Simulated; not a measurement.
# LiMg: the cost of one run

Computed with an electronic-structure code (DFT PBEsol, scalar-relativistic, plane waves, PAW, unless a step's input says otherwise).

### 1 Starting point

It takes space group R-3m (No. 166, trigonal). Conventional cell: a = 3.092 Å, b = 3.092 Å, c = 15.243 Å, α = 90.00°, β = 90.00°, γ = 120.00°. Around Li (site symmetry -3m) lie 6 Li at 3.09 Å and 6 Mg at 3.10 Å. Mg (site symmetry -3m) is surrounded by 6 Mg at 3.09 Å and 6 Li at 3.10 Å.

As a file:

```
Li Mg
1.0
     1.54575    0.89244    5.08105
    -1.54575    0.89244    5.08105
     0.00000   -1.78488    5.08105
Li Mg
1 1
Direct
  0.00000 0.00000 0.00000
  0.50000 0.50000 0.50000
```

The structure comes from the Materials Project (structure only).

### 2 Random moves and strain, cell strained

The change: strain xx, yy, zz, yz, xz, xy = +5.4, +4.9, +0.7, -0.2, +0.1, +0.3 %; atoms moved by 0.03 Å root mean square, at most 0.03 Å.

Input file input.yaml:

```yaml
crystal:
  lattice:
    - [1.6350795614, 0.9311988122, 5.1135933771]
    - [-1.6228380125, 0.9221407113, 5.1114602407]
    - [-0.0017237711, -1.8824539521, 5.1176404887]
  atoms:
    - { symbol: Li, position: [-0.0090403065, 0.0009030801, 0.0096802139] }
    - { symbol: Mg, position: [0.5090403065, 0.4990969199, 0.4903197861] }
basis:
  ecutwfc: 420
kpoints:
  mp_grid: { grid: [14, 14, 14] }
hamiltonian:
  xc: pbesol
scf:
  occupations: { method: gaussian, width: 0.1 }
output:
  forces: true
  stress: true
  eigenvalues: true
```

Launch:

```
$ dft run input.yaml --threads 1 --pin off --max-ram 1331MiB --backend cpu --events-out ev --progress --plain --runs-dir out
```

What time and memory should one allow on 1 thread of an x86-64 CPU, shared host?

About 26 s, with a peak of 1.1 GiB.
